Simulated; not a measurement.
# B2Pb: one candidate of a structure search

Aim: relax a trial structure of B2Pb and see where it ends.

Method: DFT PBE, scalar-relativistic, plane waves, PAW.

## 1. Starting point

Symmetry: P-6m2, No. 187, hexagonal system. The conventional cell has a = 2.903 Å, b = 2.903 Å, c = 12.324 Å, α = 90.00°, β = 90.00°, γ = 120.00°. B (site symmetry 3m) is surrounded by 9 B at 2.31 to 2.90 Å and 3 Pb at 2.83 Å. B (site symmetry -6m2) is surrounded by 6 Pb at 2.83 Å and 6 B at 2.90 Å. Around B (site symmetry -6m2) lie 6 B at 2.31 Å. Around Pb (site symmetry 3m) lie 6 B at 2.83 Å and 6 Pb at 2.90 Å.

Structure file:

```
CELL_PARAMETERS angstrom
2.90262 0.00000 0.00000
-1.45131 2.51374 0.00000
0.00000 0.00000 12.32412
ATOMIC_POSITIONS crystal
B 0.00000 0.00000 0.62954
B 0.00000 0.00000 0.00000
B 0.00000 0.00000 0.37046
B 0.66667 0.33333 0.50000
Pb 0.33333 0.66667 0.81477
Pb 0.33333 0.66667 0.18523
```

The cell is invented: close-packed layers stacked ABABAC|A (P-6m2, No. 187). The dimensions are guesses.

## 2. A first look at the guess

Input file input.yaml:

```yaml
crystal:
  lattice:
    - [2.90261607, 0.0, 0.0]
    - [-1.45130803, 2.51373925, 0.0]
    - [0.0, 0.0, 12.32412084]
  atoms:
    - { symbol: B, position: [0.0, 0.0, 0.62953775] }
    - { symbol: B, position: [0.0, 0.0, 0.0] }
    - { symbol: B, position: [0.0, 0.0, 0.37046225] }
    - { symbol: B, position: [0.66666667, 0.33333333, 0.5] }
    - { symbol: Pb, position: [0.33333333, 0.66666667, 0.81476887] }
    - { symbol: Pb, position: [0.33333333, 0.66666667, 0.18523113] }
basis:
  ecutwfc: 420
kpoints:
  mp_grid: { grid: [6, 6, 2] }
hamiltonian:
  xc: pbe
scf:
  occupations: { method: gaussian, width: 0.1 }
  lower_state_search: "off"
output:
  forces: true
  stress: true
  eigenvalues: true
```

Launch:

```
> dft run input.yaml --threads 1 --pin off --max-ram 2560MiB --backend cpu --events-out ev --progress --plain --runs-dir out
```

Standard output, shortened:

```text
[...]
SCF converged after 8 iterations
Free energy (F): -24423.008373 eV
[...]
E sigma→0 (E₀):  -24423.001013 eV
Entropy (-TS):   -0.014720 eV (-2.453 meV/atom)
Fermi energy:    10.542439 eV
[...]
--- Forces (eV/Å), atoms counted from 1 ---
  atom   1  B     -0.00000000    -0.00000000    -3.16989225
  atom   2  B      0.00000000    -0.00000000     0.00000000
  atom   3  B     -0.00000000    -0.00000000     3.16989225
  atom   4  B      0.00000000    -0.00000000     0.00000000
  atom   5  Pb     0.00000000     0.00000000    -0.06568085
  atom   6  Pb     0.00000000     0.00000000     0.06568085
[...]
--- Stress (GPa, compression-positive) ---
       17.285634       0.000000       0.000000
       -0.000000      17.285634       0.000000
        0.000000       0.000000     -13.561244
  P = ⅓ Tr σ = 7.0033 GPa (70.033 kbar)
--- Band table (eV; the first three rows and the last of 14) ---
  k-point 0: bands = ["-7.4391", "-7.4347", "-7.1854", "-7.1854", "-7.1850", "-7.1850", "-6.3457", "-6.3457", "-6.3439", "-6.3439", "-3.1836", "-2.7999", "-0.2042", "2.2483", "2.3236", "6.4571", "7.1163", "11.9421", "13.9158", "14.6790", "14.6790", "15.7415", "15.7415", "15.9782", [...]
[...]
```

It took 6.3 s on 1 thread of Arm Neoverse N1, shared host; peak memory 0.3 GiB.

From the probe: pressure 7.0 GPa, largest force 3.17 eV/Å, gap on this mesh none (metal). A guess like this is first relaxed loosely on the coarse mesh.

## 3. A loose first relaxation

input.yaml: that of step 2 with these lines changed.

```diff
@@ -25 +25,6 @@
   eigenvalues: true
+relax:
+  adjacent_minimum: "off"
+  f_tol: 0.04
+  max_steps: 70
+  cell: { stress_tol: 0.4 }
```

Launch:

```
> dft run input.yaml --threads 1 --pin off --max-ram 2560MiB --backend cpu --events-out ev --progress --plain --runs-dir out
```

Standard output:

```text
Warning: RAYON_NUM_THREADS=1 ignored (pool sized by the plan → 1); use --threads N
Engine: dft, aarch64-unknown-linux-gnu
Pseudopotentials: kind: paw
Pseudopotential: B, paw, valence charge 3, recommended cutoff 420 eV (normal), B.paw
Pseudopotential: Pb, paw, valence charge 14, recommended cutoff 420 eV (normal), Pb.paw
Functional definition: PBE
  parameter kappa = 0.804
  parameter beta = 0.06672455060314922
  exchange = pbe_x(kappa = kappa, mu = beta*pi^2/3)
  correlation = pbe_c(beta = beta)
Crystal: 6 atoms, lattice volume = 89.922 Å³
Basis set: ecut = 420 eV, 1745 PW (Γ), exchange–correlation on 40×40×180 points (8 copies of the dense FFT grid, shifted against one another)
Bands: 26, of which v1, the nominal top of the filled ones, is band 20 counted from 1 (19 counted from 0)
Symmetry: 12 space group operations
Space group: P-6m2 (ITA 187), of the structure as read, at distance tolerance 4.5e-5 Å
k-points: 14 of 72 (time reversal used)
Non-local potential: B, projectors of the file, l = 0: 2, l = 1: 2, l = 2: 1
Non-local potential: Pb, projectors of the file, l = 0: 2, l = 1: 2, l = 2: 2, l = 3: 2
PAW form: soft (Blöchl's): semilocal exchange-correlation on the pseudo side does not see the compensation charge
PAW one-centre angular grid: B, 110 points (default); XC on 64 Gauss nodes
PAW one-centre angular grid: Pb, 590 points (default); XC on 64 Gauss nodes
Initial density: superposition of atomic densities (neutral atoms: chi_scale 0, normalization atom), corrected by the library's trained network
Initial wavefunctions: pseudopotential atomic-orbital guess
Functional: x = pbe(κ = 0.804, μ = 0.2195149727645171), c = pbe(β = 0.06672455060314922)
SCF iter   1: F=—  HF=-24423.010406 eV  |F-HF|=—  |Δ(HF+E_count)|=         —  Δρ=4.01e-3  dr2=4.50e-2  ethr=1.77e-3  ⟨swp⟩=7.4  Hψ=1865  notcnv=0
preconditioner: auto → none  [metal: Δε(μ)=0.096 eV  Ē_g=13.632 eV  σ=0.100 eV  W_gap=0.47  n_scr=8 (ndim 8)  ℏωp=24.8 eV  f_vac=0.000  D(μ)=2.96/eV (n_scr^D=8)  sad-step TF]
SCF iter   2: F=—  HF=-24423.010914 eV  |F-HF|=—  |Δ(HF+E_count)|=   5.08e-4  Δρ=2.69e-3  dr2=3.96e-2  ethr=1.12e-4  ⟨swp⟩=1.2  Hψ=485  notcnv=0
SCF iter   3: F=—  HF=-24423.011589 eV  |F-HF|=—  |Δ(HF+E_count)|=   6.75e-4  Δρ=1.48e-3  dr2=5.19e-2  ethr=9.90e-5  ⟨swp⟩=1.9  Hψ=412  notcnv=0  defer=1
SCF iter   4: F=—  HF=-24423.008356 eV  |F-HF|=—  |Δ(HF+E_count)|=   3.23e-3  Δρ=3.23e-4  dr2=4.97e-4  ethr=9.90e-5  ⟨swp⟩=1.9  Hψ=379  notcnv=0
SCF iter   5: F=—  HF=-24423.008359 eV  |F-HF|=—  |Δ(HF+E_count)|=   3.72e-6  Δρ=1.17e-4  dr2=3.82e-5  ethr=1.24e-6  ⟨swp⟩=1.4  Hψ=411  notcnv=0
SCF iter   6: F=—  HF=-24423.008375 eV  |F-HF|=—  |Δ(HF+E_count)|=   1.52e-5  Δρ=7.12e-5  dr2=2.04e-5  ethr=9.55e-8  ⟨swp⟩=2.6  Hψ=577  notcnv=0  defer=1
SCF iter   7: F=—  HF=-24423.008372 eV  |F-HF|=—  |Δ(HF+E_count)|=   2.22e-6  Δρ=1.83e-5  dr2=1.60e-7  ethr=5.11e-8  ⟨swp⟩=2.1  Hψ=454  notcnv=0  defer=1
SCF iter   8: F=-24423.008373 eV  HF=-24423.008373 eV  |F-HF|=6.16e-9  |Δ(HF+E_count)|=   1.81e-7  Δρ=3.87e-6  dr2=6.85e-9  ethr=2.50e-10  ⟨swp⟩=8.8  Hψ=1921  notcnv=0
SCF 1 converged in 8 iterations: F = -24423.008373 eV  dr2 = 6.85e-9
relax step   1: F+E_penalty+E_count = -24423.00837262 eV  Δ(F+E_penalty+E_count) = +0.000e0 eV  max|allowed force component| = 3.170e0 eV/Å  Δτ_max = 0.0000 Å  P = +7.003 GPa  Ω = 89.922 Å³  (8 SCF iters, dr2 threshold 1.00e-7 eV, accepted)
Crystal: 6 atoms, lattice volume = 94.122 Å³
Basis set: ecut = 420 eV, 1769 PW (Γ), exchange–correlation on 40×40×180 points (8 copies of the dense FFT grid, shifted against one another)
Initial density: handed on by an earlier stage of this run
Initial wavefunctions: those handed on with the density
iter 1 solved again at ethr=6.70e-4 eV; its pass at ethr=3.10e-3 eV (dr2=2.68e-1 eV) is discarded
SCF iter   1: F=—  HF=-24424.821059 eV  |F-HF|=—  |Δ(HF+E_count)|=         —  Δρ=8.93e-3  dr2=2.70e-1  ethr=6.70e-4  ⟨swp⟩=1.1  Hψ=2587  notcnv=0
preconditioner: auto → none  [metal: Δε(μ)=0.074 eV  Ē_g=13.318 eV  σ=0.100 eV  W_gap=0.40  n_scr=8 (ndim 8)  ℏωp=24.2 eV  f_vac=0.000  D(μ)=3.14/eV (n_scr^D=14)]
SCF iter   2: F=—  HF=-24424.795077 eV  |F-HF|=—  |Δ(HF+E_count)|=   2.60e-2  Δρ=5.56e-3  dr2=7.86e-2  ethr=6.70e-4  ⟨swp⟩=2.4  Hψ=549  notcnv=0
SCF iter   3: F=—  HF=-24424.783762 eV  |F-HF|=—  |Δ(HF+E_count)|=   1.13e-2  Δρ=2.78e-3  dr2=1.15e-2  ethr=1.96e-4  ⟨swp⟩=1.7  Hψ=490  notcnv=0
SCF iter   4: F=—  HF=-24424.783071 eV  |F-HF|=—  |Δ(HF+E_count)|=   6.91e-4  Δρ=6.90e-4  dr2=7.25e-4  ethr=2.87e-5  ⟨swp⟩=1.9  Hψ=421  notcnv=0
SCF iter   5: F=—  HF=-24424.783084 eV  |F-HF|=—  |Δ(HF+E_count)|=   1.27e-5  Δρ=3.10e-4  dr2=3.15e-4  ethr=1.81e-6  ⟨swp⟩=1.4  Hψ=376  notcnv=0
SCF iter   6: F=—  HF=-24424.783080 eV  |F-HF|=—  |Δ(HF+E_count)|=   3.55e-6  Δρ=8.08e-5  dr2=3.50e-5  ethr=7.87e-7  ⟨swp⟩=1.6  Hψ=390  notcnv=0  defer=1
SCF iter   7: F=-24424.783079 eV  HF=-24424.783079 eV  |F-HF|=1.01e-7  |Δ(HF+E_count)|=   1.07e-6  Δρ=2.52e-5  dr2=3.36e-7  ethr=1.50e-9  ⟨swp⟩=6.9  Hψ=1869  notcnv=0
the search or the solves at the SCF's close seem to have found levels that the self-consistency loop had missed (the run counts 1). By its estimate they hold under 1e-12 electrons; where the run keeps them, the occupations were computed again with them
SCF 2 converged in 7 iterations: F = -24424.783079 eV  dr2 = 3.36e-7
relax step   2: F+E_penalty+E_count = -24424.78307934 eV  Δ(F+E_penalty+E_count) = -1.775e0 eV  max|allowed force component| = 2.882e0 eV/Å  Δτ_max = 0.1950 Å  P = -1.393 GPa  Ω = 94.122 Å³  energy of the carried Pulay correction = -2.501e-3 eV  (7 SCF iters, dr2 threshold 6.00e-7 eV, accepted)
Crystal: 6 atoms, lattice volume = 92.646 Å³
Basis set: ecut = 420 eV, 1803 PW (Γ), exchange–correlation on 40×40×180 points (8 copies of the dense FFT grid, shifted against one another)
SCF iter   1: F=—  HF=-24426.913800 eV  |F-HF|=—  |Δ(HF+E_count)|=         —  Δρ=2.13e-2  dr2=4.53e0  ethr=3.10e-3  ⟨swp⟩=8.7  Hψ=1842  notcnv=0
preconditioner: auto → none  [insulator: Δε(μ)=0.138 eV  Ē_g=13.411 eV  σ=0.100 eV  W_gap=0.54  n_scr=8 (ndim 8)  ℏωp=24.4 eV  f_vac=0.000  D(μ)=2.96/eV (n_scr^D=14)  ε∞_Penn≈4.3]
SCF iter   2: F=—  HF=-24426.823349 eV  |F-HF|=—  |Δ(HF+E_count)|=   9.05e-2  Δρ=1.98e-2  dr2=6.10e0  ethr=3.10e-3  ⟨swp⟩=2.6  Hψ=617  notcnv=0  defer=20
SCF iter   3: F=—  HF=-24426.559030 eV  |F-HF|=—  |Δ(HF+E_count)|=   2.64e-1  Δρ=6.35e-3  dr2=2.72e-1  ethr=3.10e-3  ⟨swp⟩=2.3  Hψ=514  notcnv=0  defer=12
SCF iter   4: F=—  HF=-24426.549338 eV  |F-HF|=—  |Δ(HF+E_count)|=   9.69e-3  Δρ=1.93e-3  dr2=4.34e-2  ethr=6.81e-4  ⟨swp⟩=1.0  Hψ=380  notcnv=0  defer=15
SCF iter   5: F=—  HF=-24426.548747 eV  |F-HF|=—  |Δ(HF+E_count)|=   5.91e-4  Δρ=1.34e-3  dr2=1.94e-2  ethr=1.09e-4  ⟨swp⟩=1.0  Hψ=362  notcnv=0  defer=15
SCF iter   6: F=—  HF=-24426.547688 eV  |F-HF|=—  |Δ(HF+E_count)|=   1.06e-3  Δρ=3.42e-4  dr2=4.49e-4  ethr=4.84e-5  ⟨swp⟩=1.0  Hψ=346  notcnv=0  defer=15
SCF iter   7: F=—  HF=-24426.547663 eV  |F-HF|=—  |Δ(HF+E_count)|=   2.52e-5  Δρ=8.38e-5  dr2=1.68e-5  ethr=1.12e-6  ⟨swp⟩=2.0  Hψ=427  notcnv=0  defer=15
SCF iter   8: F=—  HF=-24426.547662 eV  |F-HF|=—  |Δ(HF+E_count)|=   1.39e-6  Δρ=3.39e-5  dr2=1.25e-5  ethr=4.19e-8  ⟨swp⟩=2.0  Hψ=416  notcnv=0  defer=15
SCF iter   9: F=-24426.547661 eV  HF=-24426.547661 eV  |F-HF|=1.44e-7  |Δ(HF+E_count)|=   3.37e-7  Δρ=6.26e-6  dr2=1.66e-7  ethr=1.50e-9  ⟨swp⟩=8.3  Hψ=1754  notcnv=0
SCF 3 converged in 9 iterations: F = -24426.547661 eV  dr2 = 1.66e-7
relax step   3: F+E_penalty+E_count = -24426.54766102 eV  Δ(F+E_penalty+E_count) = -1.765e0 eV  max|allowed force component| = 3.775e0 eV/Å  Δτ_max = 0.1951 Å  P = -2.461 GPa  Ω = 92.646 Å³  energy of the carried Pulay correction = -1.635e-3 eV  (9 SCF iters, dr2 threshold 6.00e-7 eV, accepted)
[... from here on, the SCF cycles and remarks between the steps are left out ...]
relax step   4: F+E_penalty+E_count = -24428.46197507 eV  Δ(F+E_penalty+E_count) = -1.914e0 eV  max|allowed force component| = 3.120e0 eV/Å  Δτ_max = 0.1968 Å  P = -1.853 GPa  Ω = 91.152 Å³  energy of the carried Pulay correction = -7.447e-4 eV  (8 SCF iters, dr2 threshold 6.00e-7 eV, accepted)
relax step   5: F+E_penalty+E_count = -24428.82423784 eV  Δ(F+E_penalty+E_count) = -3.623e-1 eV  max|allowed force component| = 4.692e0 eV/Å  Δτ_max = 0.1959 Å  P = +4.856 GPa  Ω = 89.659 Å³  energy of the carried Pulay correction = +1.606e-4 eV  (7 SCF iters, dr2 threshold 6.00e-7 eV, accepted)
relax step   6: F+E_penalty+E_count = -24429.15734057 eV  Δ(F+E_penalty+E_count) = -3.331e-1 eV  max|allowed force component| = 1.866e0 eV/Å  Δτ_max = 0.1680 Å  P = -1.964 GPa  Ω = 89.357 Å³  energy of the carried Pulay correction = +3.454e-4 eV  (8 SCF iters, dr2 threshold 6.00e-7 eV, accepted)
relax step   7: F+E_penalty+E_count = -24429.30077843 eV  Δ(F+E_penalty+E_count) = -1.434e-1 eV  max|allowed force component| = 4.958e-1 eV/Å  Δτ_max = 0.0761 Å  P = -0.685 GPa  Ω = 88.208 Å³  energy of the carried Pulay correction = +1.054e-3 eV  (7 SCF iters, dr2 threshold 6.00e-7 eV, accepted)
relax step   8: F+E_penalty+E_count = -24429.31431256 eV  Δ(F+E_penalty+E_count) = -1.353e-2 eV  max|allowed force component| = 6.306e-1 eV/Å  Δτ_max = 0.0307 Å  P = +0.537 GPa  Ω = 86.728 Å³  energy of the carried Pulay correction = +1.982e-3 eV  (7 SCF iters, dr2 threshold 6.00e-7 eV, accepted)
relax step   9: F+E_penalty+E_count = -24429.32651111 eV  Δ(F+E_penalty+E_count) = -1.220e-2 eV  max|allowed force component| = 1.087e-1 eV/Å  Δτ_max = 0.0138 Å  P = +0.069 GPa  Ω = 87.274 Å³  energy of the carried Pulay correction = +1.638e-3 eV  (6 SCF iters, dr2 threshold 6.00e-7 eV, accepted)
relax step  10: F+E_penalty+E_count = -24429.32799280 eV  Δ(F+E_penalty+E_count) = -1.482e-3 eV  max|allowed force component| = 7.287e-2 eV/Å  Δτ_max = 0.0080 Å  P = +0.117 GPa  Ω = 87.132 Å³  energy of the carried Pulay correction = +1.727e-3 eV  (5 SCF iters, dr2 threshold 6.00e-7 eV, accepted)
relax step  11: F+E_penalty+E_count = -24429.32940231 eV  Δ(F+E_penalty+E_count) = -1.410e-3 eV  max|allowed force component| = 6.981e-2 eV/Å  Δτ_max = 0.0211 Å  P = -0.068 GPa  Ω = 87.281 Å³  energy of the carried Pulay correction = +1.634e-3 eV  (6 SCF iters, dr2 threshold 3.32e-7 eV, accepted)
relax step  12: F+E_penalty+E_count = -24429.32948718 eV  Δ(F+E_penalty+E_count) = -8.486e-5 eV  max|allowed force component| = 3.800e-3 eV/Å  Δτ_max = 0.0033 Å  P = -0.039 GPa  Ω = 87.333 Å³  energy of the carried Pulay correction = +1.601e-3 eV  (5 SCF iters, dr2 threshold 3.05e-7 eV, accepted)
Basis set: ecut = 420 eV, 1749 PW (Γ), exchange–correlation on 48×48×144 points (8 copies of the dense FFT grid, shifted against one another)
Initial wavefunctions: pseudopotential atomic-orbital guess (no wavefunctions were taken with the density)
iter 1 solved again at ethr=1.46e-7 eV; its pass at ethr=3.10e-3 eV (dr2=5.84e-5 eV) is discarded
SCF iter   1: F=—  HF=-24429.346911 eV  |F-HF|=—  |Δ(HF+E_count)|=         —  Δρ=3.97e-4  dr2=1.73e-5  ethr=1.46e-7  ⟨swp⟩=3.3  Hψ=3051  notcnv=0
preconditioner: auto → Kerker (q_TF=auto, 2.395 Å⁻¹)  [metal: Δε(μ)=0.053 eV  Ē_g=13.941 eV  σ=0.100 eV  W_gap=0.28  n_scr=24 (ndim 8)  ℏωp=25.1 eV  f_vac=0.000  D(μ)=3.24/eV (n_scr^D=24)]
SCF iter   2: F=—  HF=-24429.347018 eV  |F-HF|=—  |Δ(HF+E_count)|=   1.06e-4  Δρ=2.16e-4  dr2=5.07e-6  ethr=4.33e-8  ⟨swp⟩=2.0  Hψ=497  notcnv=0
SCF iter   3: F=—  HF=-24429.347051 eV  |F-HF|=—  |Δ(HF+E_count)|=   3.33e-5  Δρ=9.53e-6  dr2=1.02e-7  ethr=1.27e-8  ⟨swp⟩=2.0  Hψ=503  notcnv=0
SCF iter   4: F=—  HF=-24429.347050 eV  |F-HF|=—  |Δ(HF+E_count)|=   9.95e-7  Δρ=1.80e-6  dr2=1.10e-8  ethr=2.56e-10  ⟨swp⟩=2.4  Hψ=465  notcnv=0
SCF iter   5: F=-24429.347050 eV  HF=-24429.347050 eV  |F-HF|=1.62e-9  |Δ(HF+E_count)|=   1.39e-9  Δρ=5.19e-7  dr2=1.93e-9  ethr=9.60e-12  ⟨swp⟩=6.9  Hψ=1588  notcnv=0
SCF 13 converged in 5 iterations: F = -24429.347050 eV  dr2 = 1.93e-9
relax step  13: F+E_penalty+E_count = -24429.34705002 eV  Δ(F+E_penalty+E_count) = -1.756e-2 eV  max|allowed force component| = 1.388e-3 eV/Å  Δτ_max = 0.0000 Å  P = +0.132 GPa  Ω = 87.333 Å³  stress off target by 2.77e-1 GPa  SCF on the basis re-selected at this cell (its energy is not comparable with the rows above)  (5 SCF iters)
basis re-selected at this cell: Δ(F+E_penalty+E_count) = -1.756e-2 eV, ΔP = +0.170 GPa vs the last step (what re-selecting the basis moved, of the pressure what is left beyond the Pulay correction that the steps carried, after the strain that the cell walked since its last selection, with what the two solves' SCF thresholds leave and, on support functions, any second-order correction that the steps lacked; it is no measure of the basis error at this ecutwfc). The dense FFT grid was sized anew with the basis: this SCF ran on 24×24×72 points, the steps before it on 20×20×90, so part of this shift can come from that change (see relax.cell in the input reference). This SCF's stress stands 2.77e-1 GPa from its target on what of the cell is left free (relax.cell.stress_tol is 4.00e-1 GPa) and its largest allowed force component is 1.39e-3 eV/Å (relax.f_tol is 4.00e-2 eV/Å): within both
SCF converged after 5 iterations
Free energy (F): -24429.347050 eV
Harris-Foulkes:  -24429.347050 eV  (|F-HF|=1.62e-9)
Internal energy: -24429.330824 eV  (E = F + TS)
E sigma→0 (E₀):  -24429.338937 eV
Entropy (-TS):   -0.016226 eV (-2.704 meV/atom)
Fermi energy:    10.951148 eV
--- Per-component energies (eV) ---
  E_band       = -12.117690
  E_kinetic    = 753.817672
  E_local      = -2201.003146  (includes V_loc(G=0)·N_el)
  E_nonlocal   = 750.725532
  E_hartree    = 888.522350
  E_xc         = -564.277839
  E_vxc        = -410.222050  (∫ρ·V_xc dr)
  E_paw        = -21126.830978  (= ΣΔE_a)
  E_vpaw       = -682.479980  (= ΣTr[D̂ρ^β])
  E_aug_tail   = 0.000090  (compensation charges beyond the density's cutoff)
  E_ewald      = -2930.284506
  E_smearing   = -0.016226  (= −TS)
  E_closure    = 0.000000  (closes the sum)
  Σ components = -24429.347050   (vs F -24429.347050, Δ=0.00e0)
--- Forces (eV/Å), atoms counted from 1 ---
  atom   1  B     -0.00000000     0.00000000    -0.00101624
  atom   2  B      0.00000000    -0.00000000     0.00000000
  atom   3  B     -0.00000000     0.00000000     0.00101624
  atom   4  B      0.00000000    -0.00000000     0.00000000
  atom   5  Pb    -0.00000000     0.00000000     0.00138840
  atom   6  Pb    -0.00000000     0.00000000    -0.00138840
  max |Σ_I F_I| component: 5.55e-17 eV/Å
--- Stress (GPa, compression-positive) ---
        0.276774       0.000000       0.000000
        0.000000       0.276774       0.000000
        0.000000       0.000000      -0.158956
  P = ⅓ Tr σ = 0.1315 GPa (1.315 kbar)
--- Band table (eV; the first three rows and the last of 14) ---
  k-point 0: bands = ["-6.3461", "-6.3233", "-6.3233", "-6.3198", "-6.3198", "-6.3065", "-5.9321", "-5.9321", "-5.9180", "-5.9180", "-2.5076", "-0.9938", "-0.9612", "4.2120", "4.7237", "9.9636", "9.9636", "10.9030", "11.3057", "13.9239", "13.9239", "15.0722", "15.9299", "15.9299", "16.5311", "16.5311"]
  k-point 1: bands = ["-6.3427", "-6.3232", "-6.3232", "-6.3198", "-6.3198", "-6.3097", "-5.9319", "-5.9319", "-5.9182", "-5.9182", "-2.3361", "-1.8108", "-0.0090", "2.7663", "7.1773", "8.0512", "9.9638", "9.9638", "13.2749", "13.9294", "13.9294", "15.5468", "15.6907", "15.9044", "15.9044", "16.5422"]
  k-point 2: bands = ["-6.3818", "-6.3745", "-6.2321", "-6.2042", "-6.2012", "-6.1894", "-6.0270", "-6.0019", "-5.9506", "-5.9349", "-2.0229", "-0.4783", "-0.4402", "4.6765", "5.2513", "7.9716", "9.2701", "10.7917", "11.4805", "12.4543", "13.3486", "13.5021", "14.9124", "15.7494", "16.4823", "16.5675"]
  k-point 13: bands = ["-6.1968", "-6.1601", "-6.1517", "-6.1454", "-6.1441", "-6.1277", "-6.1262", "-6.1173", "-5.9720", "-5.9141", "1.4218", "3.5165", "3.5686", "3.8096", "5.1077", "6.1887", "7.1735", "7.3250", "7.9869", "8.9407", "9.4190", "9.5837", "11.1845", "13.5009", "13.9769", "14.4247"]
--- Relaxed structure (12 steps of the walk, 12 accepted, 1 SCFs on fresh bases) ---
  F+E_penalty+E_count = -24429.34705002 eV   max|allowed force component| = 1.388e-3 eV/Å   (the final SCF, on the basis selected at the relaxed cell)
  cell:  # Å, volume = 87.3327 Å³
    - [3.2285010379431953, -3.2108549938118084e-9, 0.0]
    - [-1.6142505161909158, 2.7959639166086623, 0.0]
    - [0.0, 0.0, 9.674854866910804]
  atoms:
    - { symbol: B, position: [6.167905738316453e-18, -4.3175339858022485e-17, 0.5806077357006241] }
    - { symbol: B, position: [6.167905738316462e-18, -4.31753398580225e-17, -7.5071144292212005e-19] }
    - { symbol: B, position: [6.167905738316453e-18, -4.3175339858022485e-17, 0.41939226429937587] }
    - { symbol: B, position: [0.6666666666666669, 0.33333333333333337, 0.5] }
    - { symbol: Pb, position: [0.3333333333333334, 0.6666666666666667, 0.7968172004633642] }
    - { symbol: Pb, position: [0.3333333333333334, 0.6666666666666667, 0.20318279953663565] }
```

Run time: 88 s. Hardware: 1 thread of Arm Neoverse N1, shared host; peak memory 0.32 GiB.

The steps of the relaxation:

| step | energy from step 1 (eV/cell) | largest force component (eV/Å) | pressure (GPa) | volume (Å³) |
| --- | --- | --- | --- | --- |
| 1 | 0.0000 | 3.1699 | 7.00 | 89.92 |
| 2 | -1.7747 | 2.8817 | -1.39 | 94.12 |
| 3 | -3.5393 | 3.7754 | -2.46 | 92.65 |
| 4 | -5.4536 | 3.1203 | -1.85 | 91.15 |
| 5 | -5.8159 | 4.6922 | 4.86 | 89.66 |
| 6 | -6.1490 | 1.8661 | -1.96 | 89.36 |
| 7 | -6.2924 | 0.4958 | -0.68 | 88.21 |
| 8 | -6.3059 | 0.6307 | 0.54 | 86.73 |
| 9 | -6.3181 | 0.1087 | 0.07 | 87.27 |
| 10 | -6.3196 | 0.0729 | 0.12 | 87.13 |
| 11 | -6.3210 | 0.0698 | -0.07 | 87.28 |
| 12 | -6.3211 | 0.0038 | -0.04 | 87.33 |
| 13 | -6.3387 | 0.0014 | 0.13 | 87.33 |

Step 1 is the start. Step 13 repeats the geometry before it on a plane-wave basis chosen anew for that cell, so its energy need not be comparable with the rows above.

|  | before | after | change |
| --- | --- | --- | --- |
| a (Å) | 2.903 | 3.229 | +11.2 % |
| b (Å) | 2.903 | 3.229 | +11.2 % |
| c (Å) | 12.324 | 9.675 | -21.5 % |
| volume (Å³/atom) | 14.99 | 14.56 | -2.9 % |
| shortest distance (Å) | 2.315 | 1.560 | -32.6 % |
| space group (0.01 Å) | P-6m2 | P-6m2 | same |

The run keeps the 12 symmetry operations of the start, so it could not have lowered the symmetry.

(Continued in part 2 of 2.)
